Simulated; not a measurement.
# BaNb: one candidate of a structure search

Where does this trial cell of BaNb go when cell and atoms are let free?

Method: DFT PBE, scalar-relativistic, plane waves, PAW.

### Step 1. The system as given

The structure is cubic, space group Fm-3m (No. 225). The conventional cell has a = 5.805 Å, b = 5.805 Å, c = 5.805 Å, α = 90.00°, β = 90.00°, γ = 90.00°. Ba (site symmetry m-3m) is surrounded by 6 Nb at 2.90 Å. Around Nb (site symmetry m-3m) lie 6 Ba at 2.90 Å.

Coordinates:

```cif
data_structure
_symmetry_space_group_name_H-M 'Fm-3m'
_symmetry_Int_Tables_number 225
_cell_length_a 5.8046
_cell_length_b 5.8046
_cell_length_c 5.8046
_cell_angle_alpha 90.000
_cell_angle_beta 90.000
_cell_angle_gamma 90.000
_cell_volume 195.58
loop_
_atom_site_label
_atom_site_type_symbol
_atom_site_symmetry_multiplicity
_atom_site_Wyckoff_symbol
_atom_site_fract_x
_atom_site_fract_y
_atom_site_fract_z
_atom_site_occupancy
Ba1 Ba 4 a 0.00000 0.00000 0.00000 1
Nb1 Nb 4 b 0.50000 0.00000 0.00000 1
```

A structure generator made this guess: species swapped into a database cell of LaS (Fm-3m, No. 225), with Ba on the La sites and Nb on the S sites. Its size is a rough estimate.

### Step 2. A first look at the guess

File input.yaml:

```yaml
crystal:
  lattice:
    - [0.0, 2.90232157, 2.90232157]
    - [2.90232157, 0.0, 2.90232157]
    - [2.90232157, 2.90232157, 0.0]
  atoms:
    - { symbol: Ba, position: [0.0, 0.0, 0.0] }
    - { symbol: Nb, position: [0.5, 0.5, 0.5] }
basis:
  ecutwfc: 420
kpoints:
  mp_grid: { grid: [6, 6, 6] }
hamiltonian:
  xc: pbe
scf:
  occupations: { method: gaussian, width: 0.1 }
  lower_state_search: "off"
output:
  forces: true
  stress: true
  eigenvalues: true
```

Run with:

```
$ dft run input.yaml --threads 1 --pin off --max-ram 2560MiB --backend cpu --events-out ev --progress --plain --runs-dir out
```

What it wrote (excerpt; [...] marks lines left out):

```text
Warning: RAYON_NUM_THREADS=1 ignored (pool sized by the plan → 1); use --threads N
[...]
Pseudopotentials: kind: paw
Pseudopotential: Ba, paw, valence charge 10, recommended cutoff 420 eV (normal), Ba.paw
Pseudopotential: Nb, paw, valence charge 13, recommended cutoff 420 eV (normal), Nb.paw
Functional definition: PBE
[...]
Crystal: 2 atoms, lattice volume = 48.895 Å³
Basis set: ecut = 420 eV, 941 PW (Γ), exchange–correlation on 60×60×60 points (8 copies of the dense FFT grid, shifted against one another)
Bands: 16, of which v1, the nominal top of the filled ones, is band 12 counted from 1 (11 counted from 0)
Symmetry: 48 space group operations
Space group: Fm-3m (ITA 225), of the structure as read, at distance tolerance 3.7e-5 Å
[...]
SCF converged after 6 iterations
Free energy (F): -10497.027017 eV
[...]
E sigma→0 (E₀):  -10497.016348 eV
Entropy (-TS):   -0.021339 eV (-10.669 meV/atom)
Fermi energy:    14.460932 eV
[...]
--- Forces (eV/Å), atoms counted from 1 ---
  atom   1  Ba    -0.00000000     0.00000000    -0.00000000
  atom   2  Nb     0.00000000    -0.00000000    -0.00000000
[...]
--- Stress (GPa, compression-positive) ---
       12.351238      -0.000000      -0.000000
       -0.000000      12.351238       0.000000
       -0.000000      -0.000000      12.351238
  P = ⅓ Tr σ = 12.3512 GPa (123.512 kbar)
--- Band table (eV; the first three rows and the last of 16) ---
  k-point 0: bands = ["-40.2508", "-16.4226", "-16.4226", "-16.4226", "-12.5158", "2.5433", "2.5433", "2.5433", "11.6269", "12.7093", "12.7093", "12.7093", "12.7440", "12.7440", "19.2361", "21.8384"]
[...]
```

Run time: 0.59 s. Hardware: 1 thread of Intel Xeon 6975P-C (Granite Rapids), shared host; peak memory 0.4 GiB.

From the probe: pressure 12.4 GPa, largest force 0.00 eV/Å, gap on this mesh none (metal). A guess like this is first relaxed loosely on the coarse mesh.

### Step 3. Coarse relaxation

Changes to input.yaml since step 2:

```diff
@@ -21 +21,6 @@
   eigenvalues: true
+relax:
+  adjacent_minimum: "off"
+  f_tol: 0.04
+  max_steps: 70
+  cell: { stress_tol: 0.4 }
```

Run with:

```
$ dft run input.yaml --threads 1 --pin off --max-ram 2560MiB --backend cpu --events-out ev --progress --plain --runs-dir out
```

What it wrote:

```text
Warning: RAYON_NUM_THREADS=1 ignored (pool sized by the plan → 1); use --threads N
Engine: dft, x86_64-unknown-linux-gnu
[... 4 set-up lines as earlier in the session ...]
  parameter kappa = 0.804
  parameter beta = 0.06672455060314922
  exchange = pbe_x(kappa = kappa, mu = beta*pi^2/3)
  correlation = pbe_c(beta = beta)
Crystal: 2 atoms, lattice volume = 48.895 Å³
Basis set: ecut = 420 eV, 941 PW (Γ), exchange–correlation on 60×60×60 points (8 copies of the dense FFT grid, shifted against one another)
Bands: 16, of which v1, the nominal top of the filled ones, is band 12 counted from 1 (11 counted from 0)
[... 2 set-up lines as earlier in the session ...]
k-points: 16 of 216
Non-local potential: Ba, projectors of the file, l = 0: 3, l = 1: 2, l = 2: 2, l = 3: 2
Non-local potential: Nb, projectors of the file, l = 0: 3, l = 1: 2, l = 2: 2, l = 3: 1
PAW form: soft (Blöchl's): semilocal exchange-correlation on the pseudo side does not see the compensation charge
PAW one-centre angular grid: Ba, 194 points (default); XC on 64 Gauss nodes
PAW one-centre angular grid: Nb, 590 points (default); XC on 64 Gauss nodes
Initial density: superposition of atomic densities (neutral atoms: chi_scale 0, normalization atom), corrected by the library's trained network
Initial wavefunctions: pseudopotential atomic-orbital guess
Functional: x = pbe(κ = 0.804, μ = 0.2195149727645171), c = pbe(β = 0.06672455060314922)
SCF iter   1: F=—  HF=-10497.051997 eV  |F-HF|=—  |Δ(HF+E_count)|=         —  Δρ=1.16e-2  dr2=1.36e-1  ethr=1.77e-3  ⟨swp⟩=6.5  Hψ=1554  notcnv=0
preconditioner: auto → Kerker (q_TF=auto, 2.406 Å⁻¹)  [metal: Δε(μ)=0.069 eV  Ē_g=8.431 eV  σ=0.100 eV  W_gap=0.37  n_scr=14 (ndim 8)  ℏωp=19.1 eV  f_vac=0.000  D(μ)=3.68/eV (n_scr^D=50)]
SCF iter   2: F=—  HF=-10497.027760 eV  |F-HF|=—  |Δ(HF+E_count)|=   2.42e-2  Δρ=4.13e-3  dr2=1.12e-2  ethr=5.90e-4  ⟨swp⟩=2.0  Hψ=445  notcnv=0  defer=3
SCF iter   3: F=—  HF=-10497.027098 eV  |F-HF|=—  |Δ(HF+E_count)|=   6.63e-4  Δρ=2.17e-3  dr2=2.50e-3  ethr=4.86e-5  ⟨swp⟩=1.9  Hψ=321  notcnv=0  defer=3
SCF iter   4: F=—  HF=-10497.027015 eV  |F-HF|=—  |Δ(HF+E_count)|=   8.28e-5  Δρ=3.81e-4  dr2=9.35e-5  ethr=1.09e-5  ⟨swp⟩=1.5  Hψ=271  notcnv=0  defer=3
SCF iter   5: F=—  HF=-10497.027018 eV  |F-HF|=—  |Δ(HF+E_count)|=   2.78e-6  Δρ=9.03e-5  dr2=5.20e-6  ethr=4.07e-7  ⟨swp⟩=2.2  Hψ=381  notcnv=0  defer=3
SCF iter   6: F=-10497.027017 eV  HF=-10497.027017 eV  |F-HF|=1.87e-8  |Δ(HF+E_count)|=   2.33e-7  Δρ=1.38e-5  dr2=6.18e-8  ethr=4.35e-10  ⟨swp⟩=6.3  Hψ=1571  notcnv=0
SCF 1 converged in 6 iterations: F = -10497.027017 eV  dr2 = 6.18e-8
relax step   1: F+E_penalty+E_count = -10497.02701730 eV  Δ(F+E_penalty+E_count) = +0.000e0 eV  max|allowed force component| = 2.669e-29 eV/Å  Δτ_max = 0.0000 Å  P = +12.351 GPa  Ω = 48.895 Å³  (6 SCF iters, dr2 threshold 1.00e-7 eV, accepted)
Crystal: 2 atoms, lattice volume = 56.400 Å³
Basis set: ecut = 420 eV, 1067 PW (Γ), exchange–correlation on 60×60×60 points (8 copies of the dense FFT grid, shifted against one another)
Initial density: handed on by an earlier stage of this run
Initial wavefunctions: those handed on with the density
iter 1 solved again at ethr=2.01e-4 eV; its pass at ethr=3.10e-3 eV (dr2=4.63e-2 eV) is discarded
SCF iter   1: F=—  HF=-10497.405812 eV  |F-HF|=—  |Δ(HF+E_count)|=         —  Δρ=8.65e-3  dr2=4.70e-2  ethr=2.01e-4  ⟨swp⟩=1.9  Hψ=2006  notcnv=0
preconditioner: auto → Kerker (q_TF=auto, 2.349 Å⁻¹)  [metal: Δε(μ)=0.047 eV  Ē_g=8.008 eV  σ=0.100 eV  W_gap=0.26  n_scr=14 (ndim 8)  ℏωp=17.8 eV  f_vac=0.000  D(μ)=6.93/eV (n_scr^D=112)]
SCF iter   2: F=—  HF=-10497.396201 eV  |F-HF|=—  |Δ(HF+E_count)|=   9.61e-3  Δρ=4.86e-3  dr2=1.58e-2  ethr=2.01e-4  ⟨swp⟩=1.9  Hψ=346  notcnv=0
SCF iter   3: F=—  HF=-10497.391279 eV  |F-HF|=—  |Δ(HF+E_count)|=   4.92e-3  Δρ=1.07e-3  dr2=1.06e-3  ethr=6.87e-5  ⟨swp⟩=2.2  Hψ=440  notcnv=0
SCF iter   4: F=—  HF=-10497.391012 eV  |F-HF|=—  |Δ(HF+E_count)|=   2.67e-4  Δρ=3.69e-4  dr2=4.39e-5  ethr=4.59e-6  ⟨swp⟩=2.1  Hψ=433  notcnv=0
SCF iter   5: F=—  HF=-10497.391024 eV  |F-HF|=—  |Δ(HF+E_count)|=   1.20e-5  Δρ=8.17e-5  dr2=5.13e-6  ethr=1.91e-7  ⟨swp⟩=2.8  Hψ=462  notcnv=0
SCF iter   6: F=—  HF=-10497.391024 eV  |F-HF|=—  |Δ(HF+E_count)|=   1.58e-7  Δρ=2.82e-5  dr2=5.14e-7  ethr=2.23e-8  ⟨swp⟩=2.2  Hψ=431  notcnv=0
SCF iter   7: F=-10497.391024 eV  HF=-10497.391024 eV  |F-HF|=4.68e-9  |Δ(HF+E_count)|=   7.20e-8  Δρ=5.48e-6  dr2=1.94e-8  ethr=8.70e-10  ⟨swp⟩=7.8  Hψ=1570  notcnv=0
SCF 2 converged in 7 iterations: F = -10497.391024 eV  dr2 = 1.94e-8
relax step   2: F+E_penalty+E_count = -10497.39102383 eV  Δ(F+E_penalty+E_count) = -3.640e-1 eV  max|allowed force component| = 1.910e-29 eV/Å  Δτ_max = 0.0000 Å  P = +4.298 GPa  Ω = 56.400 Å³  energy of the carried Pulay correction = -4.663e-4 eV  (7 SCF iters, dr2 threshold 2.00e-7 eV, accepted)
Crystal: 2 atoms, lattice volume = 61.419 Å³
Basis set: ecut = 420 eV, 1243 PW (Γ), exchange–correlation on 60×60×60 points (8 copies of the dense FFT grid, shifted against one another)
iter 1 solved again at ethr=1.07e-4 eV; its pass at ethr=3.10e-3 eV (dr2=2.45e-2 eV) is discarded
SCF iter   1: F=—  HF=-10497.483793 eV  |F-HF|=—  |Δ(HF+E_count)|=         —  Δρ=5.62e-3  dr2=2.51e-2  ethr=1.07e-4  ⟨swp⟩=2.4  Hψ=1956  notcnv=0
preconditioner: auto → Kerker (q_TF=auto, 2.316 Å⁻¹)  [metal: Δε(μ)=0.056 eV  Ē_g=7.673 eV  σ=0.100 eV  W_gap=0.29  n_scr=14 (ndim 8)  ℏωp=17.1 eV  f_vac=0.000  D(μ)=7.30/eV (n_scr^D=112)]
SCF iter   2: F=—  HF=-10497.479092 eV  |F-HF|=—  |Δ(HF+E_count)|=   4.70e-3  Δρ=2.77e-3  dr2=4.65e-3  ethr=1.07e-4  ⟨swp⟩=2.1  Hψ=337  notcnv=0
SCF iter   3: F=—  HF=-10497.477965 eV  |F-HF|=—  |Δ(HF+E_count)|=   1.13e-3  Δρ=9.87e-4  dr2=8.18e-4  ethr=2.02e-5  ⟨swp⟩=2.8  Hψ=450  notcnv=0
SCF iter   4: F=—  HF=-10497.477741 eV  |F-HF|=—  |Δ(HF+E_count)|=   2.25e-4  Δρ=2.01e-4  dr2=1.92e-5  ethr=3.56e-6  ⟨swp⟩=2.0  Hψ=379  notcnv=0
SCF iter   5: F=—  HF=-10497.477745 eV  |F-HF|=—  |Δ(HF+E_count)|=   4.36e-6  Δρ=4.40e-5  dr2=1.40e-6  ethr=8.37e-8  ⟨swp⟩=2.7  Hψ=469  notcnv=0
SCF iter   6: F=-10497.477745 eV  HF=-10497.477745 eV  |F-HF|=1.66e-9  |Δ(HF+E_count)|=   2.03e-7  Δρ=8.27e-6  dr2=3.25e-8  ethr=8.70e-10  ⟨swp⟩=8.8  Hψ=1697  notcnv=0
SCF 3 converged in 6 iterations: F = -10497.477745 eV  dr2 = 3.25e-8
relax step   3: F+E_penalty+E_count = -10497.47774515 eV  Δ(F+E_penalty+E_count) = -8.672e-2 eV  max|allowed force component| = 1.062e-29 eV/Å  Δτ_max = 0.0000 Å  P = +1.455 GPa  Ω = 61.419 Å³  energy of the carried Pulay correction = -7.430e-4 eV  (6 SCF iters, dr2 threshold 2.00e-7 eV, accepted)
Crystal: 2 atoms, lattice volume = 64.346 Å³
iter 1 solved again at ethr=3.49e-5 eV; its pass at ethr=3.10e-3 eV (dr2=8.03e-3 eV) is discarded
SCF iter   1: F=—  HF=-10497.494501 eV  |F-HF|=—  |Δ(HF+E_count)|=         —  Δρ=3.00e-3  dr2=9.02e-3  ethr=3.49e-5  ⟨swp⟩=2.8  Hψ=1972  notcnv=0
preconditioner: auto → Kerker (q_TF=auto, 2.298 Å⁻¹)  [metal: Δε(μ)=0.035 eV  Ē_g=7.691 eV  σ=0.100 eV  W_gap=0.20  n_scr=14 (ndim 8)  ℏωp=16.7 eV  f_vac=0.000  D(μ)=7.21/eV (n_scr^D=112)]
SCF iter   2: F=—  HF=-10497.492844 eV  |F-HF|=—  |Δ(HF+E_count)|=   1.66e-3  Δρ=1.36e-3  dr2=1.15e-3  ethr=3.49e-5  ⟨swp⟩=2.0  Hψ=342  notcnv=0
SCF iter   3: F=—  HF=-10497.492665 eV  |F-HF|=—  |Δ(HF+E_count)|=   1.79e-4  Δρ=5.52e-4  dr2=2.11e-4  ethr=5.01e-6  ⟨swp⟩=2.4  Hψ=411  notcnv=0
SCF iter   4: F=—  HF=-10497.492620 eV  |F-HF|=—  |Δ(HF+E_count)|=   4.44e-5  Δρ=9.79e-5  dr2=8.62e-6  ethr=9.16e-7  ⟨swp⟩=2.3  Hψ=423  notcnv=0
SCF iter   5: F=—  HF=-10497.492620 eV  |F-HF|=—  |Δ(HF+E_count)|=   2.76e-8  Δρ=2.89e-5  dr2=4.52e-7  ethr=3.75e-8  ⟨swp⟩=2.1  Hψ=426  notcnv=0
SCF iter   6: F=-10497.492620 eV  HF=-10497.492620 eV  |F-HF|=6.14e-9  |Δ(HF+E_count)|=   1.13e-7  Δρ=6.52e-6  dr2=2.81e-8  ethr=8.70e-10  ⟨swp⟩=7.8  Hψ=1601  notcnv=0
SCF 4 converged in 6 iterations: F = -10497.492620 eV  dr2 = 2.81e-8
relax step   4: F+E_penalty+E_count = -10497.49262048 eV  Δ(F+E_penalty+E_count) = -1.488e-2 eV  max|allowed force component| = 1.420e-29 eV/Å  Δτ_max = 0.0000 Å  P = +0.231 GPa  Ω = 64.346 Å³  energy of the carried Pulay correction = -8.933e-4 eV  (6 SCF iters, dr2 threshold 2.00e-7 eV, accepted)
Basis set: ecut = 420 eV, 1243 PW (Γ), exchange–correlation on 64×64×64 points (8 copies of the dense FFT grid, shifted against one another)
Initial wavefunctions: pseudopotential atomic-orbital guess (no wavefunctions were taken with the density)
iter 1 solved again at ethr=1.64e-8 eV; its pass at ethr=3.10e-3 eV (dr2=3.77e-6 eV) is discarded
SCF iter   1: F=—  HF=-10497.495001 eV  |F-HF|=—  |Δ(HF+E_count)|=         —  Δρ=2.02e-4  dr2=2.79e-6  ethr=1.64e-8  ⟨swp⟩=3.9  Hψ=2376  notcnv=0
preconditioner: auto → Kerker (q_TF=auto, 2.298 Å⁻¹)  [metal: Δε(μ)=0.033 eV  Ē_g=7.693 eV  σ=0.100 eV  W_gap=0.18  n_scr=14 (ndim 8)  ℏωp=16.7 eV  f_vac=0.000  D(μ)=7.13/eV (n_scr^D=112)]
SCF iter   2: F=—  HF=-10497.495019 eV  |F-HF|=—  |Δ(HF+E_count)|=   1.74e-5  Δρ=1.07e-4  dr2=7.91e-7  ethr=1.21e-8  ⟨swp⟩=2.5  Hψ=405  notcnv=0
SCF iter   3: F=—  HF=-10497.495026 eV  |F-HF|=—  |Δ(HF+E_count)|=   7.21e-6  Δρ=3.76e-6  dr2=9.75e-9  ethr=3.44e-9  ⟨swp⟩=2.0  Hψ=434  notcnv=0
SCF iter   4: F=—  HF=-10497.495026 eV  |F-HF|=—  |Δ(HF+E_count)|=   3.96e-9  Δρ=1.59e-6  dr2=1.35e-9  ethr=5.57e-12  ⟨swp⟩=7.2  Hψ=1336  notcnv=0
SCF iter   5: F=-10497.495026 eV  HF=-10497.495026 eV  |F-HF|=2.36e-10  |Δ(HF+E_count)|=  3.37e-10  Δρ=7.39e-7  dr2=2.73e-10  ethr=5.57e-12  ⟨swp⟩=3.9  Hψ=785  notcnv=0
SCF 5 converged in 5 iterations: F = -10497.495026 eV  dr2 = 2.73e-10
relax step   5: F+E_penalty+E_count = -10497.49502584 eV  Δ(F+E_penalty+E_count) = -2.405e-3 eV  max|allowed force component| = 1.354e-29 eV/Å  Δτ_max = 0.0000 Å  P = +0.304 GPa  Ω = 64.346 Å³  stress off target by 3.04e-1 GPa  SCF on the basis re-selected at this cell (its energy is not comparable with the rows above)  (5 SCF iters)
basis re-selected at this cell: Δ(F+E_penalty+E_count) = -2.405e-3 eV, ΔP = +0.072 GPa vs the last step (what re-selecting the basis moved, of the pressure what is left beyond the Pulay correction that the steps carried, after the strain that the cell walked since its last selection, with what the two solves' SCF thresholds leave and, on support functions, any second-order correction that the steps lacked; it is no measure of the basis error at this ecutwfc). The dense FFT grid was sized anew with the basis: this SCF ran on 32×32×32 points, the steps before it on 30×30×30, so part of this shift can come from that change (see relax.cell in the input reference). This SCF's stress stands 3.04e-1 GPa from its target on what of the cell is left free (relax.cell.stress_tol is 4.00e-1 GPa) and its largest allowed force component is 1.35e-29 eV/Å (relax.f_tol is 4.00e-2 eV/Å): within both
SCF converged after 5 iterations
Free energy (F): -10497.495026 eV
Harris-Foulkes:  -10497.495026 eV  (|F-HF|=2.36e-10)
Internal energy: -10497.459368 eV  (E = F + TS)
E sigma→0 (E₀):  -10497.477197 eV
Entropy (-TS):   -0.035658 eV (-17.829 meV/atom)
Fermi energy:    10.426491 eV
--- Per-component energies (eV) ---
  E_band       = -190.448679
  E_kinetic    = 562.261262
  E_local      = -1323.206488  (includes V_loc(G=0)·N_el)
  E_nonlocal   = 182.788260
  E_hartree    = 438.798530
  E_xc         = -340.621239
  E_vxc        = -344.933067  (∫ρ·V_xc dr)
  E_paw        = -8300.830600  (= ΣΔE_a)
  E_vpaw       = -144.955562  (= ΣTr[D̂ρ^β])
  E_aug_tail   = 0.000005  (compensation charges beyond the density's cutoff)
  E_ewald      = -1716.649098
  E_smearing   = -0.035658  (= −TS)
  E_closure    = -0.000000  (closes the sum)
  Σ components = -10497.495026   (vs F -10497.495026, Δ=0.00e0)
--- Forces (eV/Å), atoms counted from 1 ---
  atom   1  Ba     0.00000000     0.00000000     0.00000000
  atom   2  Nb     0.00000000    -0.00000000     0.00000000
  max |Σ_I F_I| component: 2.76e-29 eV/Å
--- Stress (GPa, compression-positive) ---
        0.303575       0.000000       0.000000
        0.000000       0.303575       0.000000
        0.000000       0.000000       0.303575
  P = ⅓ Tr σ = 0.3036 GPa (3.036 kbar)
--- Band table (eV; the first three rows and the last of 16) ---
  k-point 0: bands = ["-44.5587", "-20.6601", "-20.6601", "-20.6601", "-16.5228", "-1.6855", "-1.6855", "-1.6855", "7.2699", "9.3185", "9.3185", "9.3935", "9.3935", "9.3935", "15.5324", "16.2685"]
  k-point 1: bands = ["-44.5586", "-20.6689", "-20.6604", "-20.6604", "-16.5014", "-1.8603", "-1.7341", "-1.7341", "7.8282", "9.4229", "9.6224", "9.6224", "9.6691", "9.6691", "14.7130", "15.3833"]
  k-point 2: bands = ["-44.5582", "-20.6863", "-20.6610", "-20.6610", "-16.4585", "-2.1802", "-1.8282", "-1.8282", "9.0774", "9.6901", "10.2836", "10.2836", "10.5008", "10.5008", "13.0049", "13.6447"]
  k-point 15: bands = ["-44.5579", "-20.6739", "-20.6707", "-20.6692", "-16.4568", "-2.0917", "-1.9595", "-1.9459", "8.8786", "9.6539", "10.2702", "10.3397", "10.7504", "11.3581", "13.1508", "13.8001"]
--- Relaxed structure (4 steps of the walk, 4 accepted, 1 SCFs on fresh bases) ---
  F+E_penalty+E_count = -10497.49502584 eV   max|allowed force component| = 1.354e-29 eV/Å   (the final SCF, on the basis selected at the relaxed cell)
  cell:  # Å, volume = 64.3464 Å³
    - [6.372399648640048e-33, 3.180519535195295, 3.180519535195295]
    - [3.180519535195295, 1.0966195997047479e-32, 3.180519535195295]
    - [3.180519535195295, 3.180519535195295, 1.2023485693873314e-32]
  atoms:
    - { symbol: Ba, position: [4.1473909290526384e-36, -3.4561591075372645e-36, -8.986013679540807e-36] }
    - { symbol: Nb, position: [0.5, 0.5, 0.5] }
```

Wall time 3 s (1 thread of Intel Xeon 6975P-C (Granite Rapids), shared host); peak memory 0.44 GiB.

Relaxation path:

| step | energy from step 1 (eV/cell) | largest force component (eV/Å) | pressure (GPa) | volume (Å³) |
| --- | --- | --- | --- | --- |
| 1 | 0.0000 | 0.0000 | 12.35 | 48.90 |
| 2 | -0.3640 | 0.0000 | 4.30 | 56.40 |
| 3 | -0.4507 | 0.0000 | 1.45 | 61.42 |
| 4 | -0.4656 | 0.0000 | 0.23 | 64.35 |
| 5 | -0.4680 | 0.0000 | 0.30 | 64.35 |

Step 1 is the start. Step 5 repeats the geometry before it on a plane-wave basis chosen anew for that cell, so its energy need not be comparable with the rows above.

Lengths and angles in the start's conventional setting:

|  | before | after | change |
| --- | --- | --- | --- |
| a (Å) | 5.805 | 6.361 | +9.6 % |
| b (Å) | 5.805 | 6.361 | +9.6 % |
| c (Å) | 5.805 | 6.361 | +9.6 % |
| volume (Å³/atom) | 24.45 | 32.17 | +31.6 % |
| shortest distance (Å) | 2.902 | 3.181 | +9.6 % |
| space group (0.01 Å) | Fm-3m | Fm-3m | same |

Forces and stress were held to the start's 48 operations: a distortion of lower symmetry was not tested.

### Step 4. Spin check on a coarse mesh

File input.yaml:

```yaml
crystal:
  lattice:
    - [0.0, 3.1805195352, 3.1805195352]
    - [3.1805195352, 0.0, 3.1805195352]
    - [3.1805195352, 3.1805195352, 0.0]
  atoms:
    - { symbol: Ba, position: [0.0, 0.0, 0.0] }
    - { symbol: Nb, position: [0.5, 0.5, 0.5], spin: 1.0 }
basis:
  ecutwfc: 420
kpoints:
  mp_grid: { grid: [6, 6, 6] }
hamiltonian:
  xc: pbe
scf:
  occupations: { method: gaussian, width: 0.1 }
  lower_state_search: "off"
output:
  forces: true
  stress: true
  eigenvalues: true
  populations: true
magnetization:
  spin_polarized: true
```

Run with:

```
$ dft run input.yaml --threads 1 --pin off --max-ram 2560MiB --backend cpu --events-out ev --progress --plain --runs-dir out
```

What it wrote (excerpt; [...] marks lines left out):

```text
[...]
SCF converged after 20 iterations
Magnetization: 2.8008 μB (12.9004 up, 10.0996 down)
Absolute magnetization: 2.8373 μB (∫|ρ↑−ρ↓|, with the PAW one-centre terms)
Spin contamination: 0.0399 ħ² per cell (⟨S²⟩ above its minimum at these occupations)
Per-site moments (μB) at R_I (Å): [(0.18091440297739889, 1.31196430827), (2.0220543945035585, 1.31196430827)]
Free energy (F): -10497.634215 eV
[...]
  P = ⅓ Tr σ = 3.6044 GPa (36.044 kbar)
--- Band table (eV; the first three rows and the last of 32) ---
  k-point 0 ↑: bands = ["-44.7523", "-20.9625", "-20.9625", "-20.9625", "-16.6887", "-1.8643", "-1.8643", "-1.8643", "6.9985", "8.7695", "8.7695", "9.0349", "9.0349", "9.0349", "15.5543", "16.0707"]
[...]
--- Löwdin populations: 2 sites ---
  site symbol       q [e]    m [muB]
     0     Ba      8.5799     0.0170
     1     Nb     13.8135     2.6815
  spilling = 0.026377 (of n_electrons = 23.000000)
```

Wall time 2.3 s (1 thread of Intel Xeon 6975P-C (Granite Rapids), shared host); peak memory 0.42 GiB.

By site:

```
atom  moment in the atom's sphere (μB)  Löwdin electrons
 Ba1                              0.18              8.58
 Nb2                              2.02             13.81
```

The Löwdin counts miss 0.61 of the 23 electrons, which the atomic orbitals do not span, so they are no charges.

The same cell is solved with trial moments on Nb. The largest site moment that stays is 2.02 μB and the cell's total 2.80 μB. The workflow keeps spin only above 0.25 μB on a site, so spin is kept from here on.

(Continued in part 2 of 4.)
